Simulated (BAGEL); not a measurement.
**One shape, several levels: doublet C3H4FSi**

Wanted: a comparison of 3 runs (ROHF/6-31G*, ROHF/cc-pVDZ, UHF/cc-pVDZ) of doublet C3H4FSi. 

The results are computed with BAGEL 1.2.2.

### 1 The molecule

C3H4FSi has 9 atoms, charge 0, and is taken as a doublet. As SMILES of the parent species, `CC#C[SiH-]F`. Geometry: relaxed at GFN2-xTB. That shape belongs to the parent species and isn't relaxed for this state.

Bond lengths: C1–C2 1.462 Å, C2–C3 1.211 Å, C3–Si4 1.869 Å, Si4–F5 1.726 Å, C1–H6 1.098 Å, C1–H7 1.098 Å, C1–H8 1.096 Å, Si4–H9 1.520 Å. Some angles: C1–C2–C3 176.4°, C2–C3–Si4 160.3°, C3–Si4–F5 99.8°, C2–C1–H6 111.0°, C2–C1–H7 111.3°, C2–C1–H8 110.6°, C3–Si4–H9 99.9°, F5–Si4–H9 94.8°, H6–C1–H7 107.9°, H6–C1–H8 108.0°.

### 2 A single-point energy at ROHF/6-31G(d) (density fitting with qzvpp-jkfit, spherical functions) (run 1)

Input file job.json:

```json
{ "bagel" : [

{
  "title" : "molecule",
  "basis" : "6-31gs.json",
  "df_basis" : "qzvpp-jkfit",
  "angstrom" : true,
  "geometry" : [
    { "atom" : "C", "xyz" : [      -0.118790,      -1.793070,      -0.737020 ] },
    { "atom" : "C", "xyz" : [       0.018340,      -0.462950,      -0.145980 ] },
    { "atom" : "C", "xyz" : [       0.057100,       0.642300,       0.348370 ] },
    { "atom" : "Si", "xyz" : [       0.743420,       2.230780,       1.055980 ] },
    { "atom" : "F", "xyz" : [       0.010500,       3.369850,      -0.014390 ] },
    { "atom" : "H", "xyz" : [       0.799310,      -2.380140,      -0.602420 ] },
    { "atom" : "H", "xyz" : [      -0.945820,      -2.350240,      -0.277860 ] },
    { "atom" : "H", "xyz" : [      -0.317430,      -1.718180,      -1.812260 ] },
    { "atom" : "H", "xyz" : [      -0.246640,       2.461640,       2.185590 ] }
  ]
},

{ "title" : "rohf", "nopen" : 1 },

{ "title" : "print", "file" : "orbitals.molden", "orbitals" : true }

]}
```

The basis set 6-31G* is read from a file made from the Basis Set Exchange's data (not shown).

Started as:

```sh
$ BAGEL_NUM_THREADS=1 BAGEL job.json > job.out
```

The program printed:

```text
* using 1 threads per process

  ===============================================================
  ===============================================================

  *** Geometry ***

  { "atom" : "C", "xyz" : [     -0.224481,     -3.388411,     -1.392766 ] },
  { "atom" : "C", "xyz" : [      0.034658,     -0.874849,     -0.275862 ] },
  { "atom" : "C", "xyz" : [      0.107903,      1.213771,      0.658324 ] },
[... 5 lines of this table left out ...]
  { "atom" : "H", "xyz" : [     -0.466082,      4.651825,      4.130167 ] },

  Number of auxiliary basis functions:      502

  Since a DF basis is specified, we compute 2- and 3-index integrals:
    o Being stored without compression. Storage requirement is 0.027 GB

  Number of basis functions:       82
  Number of electrons      :       45

    * METHOD: MOLECULE                             0.24

  *** Open-shell HF ***

  === Nuclear Repulsion ===
   179.9588107164

      * DIIS with orbital gradients will be used.

  === ROHF iteration (6-31gs.json) ===
      0       -503.99309724          0.03759969           0.14
      1       -504.15418659          0.02299446           0.11
      2       -504.20150243          0.01409735           0.10
[... 16 lines of this table left out ...]
     19       -504.23016337          0.00000001           0.10
    * SCF iteration converged.

    * S^2 (ROHF) is 0.7500

    * Permanent dipole moment:
           (   -0.840552,     1.135494,    -0.297512) a.u.

    * METHOD: ROHF                                 2.21

    * METHOD: PRINT                                0.01

  ===============================================================
```

Wall time 2.8 s (1 thread of Intel Xeon 6975P-C (Granite Rapids), shared host); peak memory 0.12 GiB.

### 3 The energy at ROHF/cc-pVDZ (density fitting with qzvpp-jkfit) (run 2)

Input file input.json:

```json
{ "bagel" : [

{
  "title" : "molecule",
  "basis" : "cc-pvdz.json",
  "df_basis" : "qzvpp-jkfit",
  "angstrom" : "true",
  "geometry" : [
    { "atom" : "C", "xyz" : [   -0.118790,   -1.793070,   -0.737020 ] },
    { "atom" : "C", "xyz" : [    0.018340,   -0.462950,   -0.145980 ] },
    { "atom" : "C", "xyz" : [    0.057100,    0.642300,    0.348370 ] },
    { "atom" : "Si", "xyz" : [    0.743420,    2.230780,    1.055980 ] },
    { "atom" : "F", "xyz" : [    0.010500,    3.369850,   -0.014390 ] },
    { "atom" : "H", "xyz" : [    0.799310,   -2.380140,   -0.602420 ] },
    { "atom" : "H", "xyz" : [   -0.945820,   -2.350240,   -0.277860 ] },
    { "atom" : "H", "xyz" : [   -0.317430,   -1.718180,   -1.812260 ] },
    { "atom" : "H", "xyz" : [   -0.246640,    2.461640,    2.185590 ] }
  ]
},
{
  "title" : "rohf",
  "nopen" : 1
},
{
  "title" : "print",
  "file" : "orbitals.molden",
  "orbitals" : "true"
}

]}
```

The basis set cc-pVDZ is read from a file made from the Basis Set Exchange's data (not shown).

Started as:

```sh
$ BAGEL_NUM_THREADS=1 BAGEL input.json > input.out
```

The program printed:

```text
* using 1 threads per process

  ===============================================================
  ===============================================================

  *** Geometry ***

  { "atom" : "C", "xyz" : [     -0.224481,     -3.388411,     -1.392766 ] },
  { "atom" : "C", "xyz" : [      0.034658,     -0.874849,     -0.275862 ] },
  { "atom" : "C", "xyz" : [      0.107903,      1.213771,      0.658324 ] },
[... 5 lines of this table left out ...]
  { "atom" : "H", "xyz" : [     -0.466082,      4.651825,      4.130167 ] },

  Number of auxiliary basis functions:      502

  Since a DF basis is specified, we compute 2- and 3-index integrals:
    o Being stored without compression. Storage requirement is 0.035 GB

  Number of basis functions:       94
  Number of electrons      :       45

    * METHOD: MOLECULE                             0.19

  *** Open-shell HF ***

  === Nuclear Repulsion ===
   179.9588107164

      * DIIS with orbital gradients will be used.

  === ROHF iteration (cc-pvdz.json) ===
      0       -504.02382984          0.02589865           0.12
      1       -504.18558406          0.01612320           0.12
      2       -504.23133495          0.00943020           0.12
[... 17 lines of this table left out ...]
     20       -504.26120528          0.00000001           0.12
    * SCF iteration converged.

    * S^2 (ROHF) is 0.7500

    * Permanent dipole moment:
           (   -0.790924,     1.176772,    -0.290847) a.u.

    * METHOD: ROHF                                 2.66

    * METHOD: PRINT                                0.01

  ===============================================================
```

Run time: 3.3 s. Hardware: 1 thread of Intel Xeon 6975P-C (Granite Rapids), shared host; peak memory 0.13 GiB.

### 4 A single-point energy at UHF/cc-pVDZ (density fitting with qzvpp-jkfit) (run 3)

Input file input.json:

```json
{ "bagel": [

{
  "title": "molecule",
  "basis": "cc-pvdz.json",
  "df_basis": "qzvpp-jkfit",
  "angstrom": true,
  "geometry": [
    { "atom": "C", "xyz": [      -0.118790,      -1.793070,      -0.737020 ] },
    { "atom": "C", "xyz": [       0.018340,      -0.462950,      -0.145980 ] },
    { "atom": "C", "xyz": [       0.057100,       0.642300,       0.348370 ] },
    { "atom": "Si", "xyz": [       0.743420,       2.230780,       1.055980 ] },
    { "atom": "F", "xyz": [       0.010500,       3.369850,      -0.014390 ] },
    { "atom": "H", "xyz": [       0.799310,      -2.380140,      -0.602420 ] },
    { "atom": "H", "xyz": [      -0.945820,      -2.350240,      -0.277860 ] },
    { "atom": "H", "xyz": [      -0.317430,      -1.718180,      -1.812260 ] },
    { "atom": "H", "xyz": [      -0.246640,       2.461640,       2.185590 ] }
  ]
},

{
  "title": "uhf",
  "charge": 0,
  "nopen": 1
},

{
  "title": "print",
  "file": "orbitals.molden",
  "orbitals": true
}

]}
```

The basis set cc-pVDZ is read from a file made from the Basis Set Exchange's data (not shown).

Started as:

```sh
$ BAGEL_NUM_THREADS=1 BAGEL input.json > input.out
```

The program printed:

```text
* using 1 threads per process

  ===============================================================
  ===============================================================

  *** Geometry ***

  { "atom" : "C", "xyz" : [     -0.224481,     -3.388411,     -1.392766 ] },
  { "atom" : "C", "xyz" : [      0.034658,     -0.874849,     -0.275862 ] },
  { "atom" : "C", "xyz" : [      0.107903,      1.213771,      0.658324 ] },
[... 5 lines of this table left out ...]
  { "atom" : "H", "xyz" : [     -0.466082,      4.651825,      4.130167 ] },

  Number of auxiliary basis functions:      502

  Since a DF basis is specified, we compute 2- and 3-index integrals:
    o Being stored without compression. Storage requirement is 0.035 GB

  Number of basis functions:       94
  Number of electrons      :       45

    * METHOD: MOLECULE                             0.19

  *** Open-shell HF ***

  === Nuclear Repulsion ===
   179.9588107164

      * DIIS with orbital gradients will be used.

  === UHF iteration (cc-pvdz.json) ===
      0       -504.02382984          0.02589865           0.12
      1       -504.19013262          0.01604139           0.12
      2       -504.23539782          0.00935014           0.12
[... 39 lines of this table left out ...]
     42       -504.26375848          0.00000001           0.12
    * SCF iteration converged.

    * S^2 (UHF) is 0.8124

    * Permanent dipole moment:
           (   -0.764782,     1.194621,    -0.282537) a.u.

    * METHOD: UHF                                  5.30

    * METHOD: PRINT                                0.01

  ===============================================================
```

Run time: 6 s. Hardware: 1 thread of Intel Xeon 6975P-C (Granite Rapids), shared host; peak memory 0.13 GiB.

### 5 All runs side by side

| run | level | energy (Eh) | dipole moment (D) | ⟨S²⟩ | wall time |
| --- | --- | --- | --- | --- | --- |
| 1 | ROHF/6-31G* (density fitting with qzvpp-jkfit, spherical functions) | -504.230163 | 3.67 | 0.750 | 2.8 s |
| 2 | ROHF/cc-pVDZ (density fitting with qzvpp-jkfit) | -504.261205 | 3.68 | 0.750 | 3.3 s |
| 3 | UHF/cc-pVDZ (density fitting with qzvpp-jkfit) | -504.263758 | 3.68 | 0.812 | 6 s |

### 6 Outcome

```
            quantity          value
 run 3: total energy  -504.26376 Eh
run 3: dipole moment         3.68 D
         run 3: ⟨S²⟩          0.812
```

**Reading.** The dipole moment (its size) runs from 3.67 D (ROHF/6-31G*) to 3.68 D (ROHF/cc-pVDZ). All runs together took 12 s, the longest 6 s.
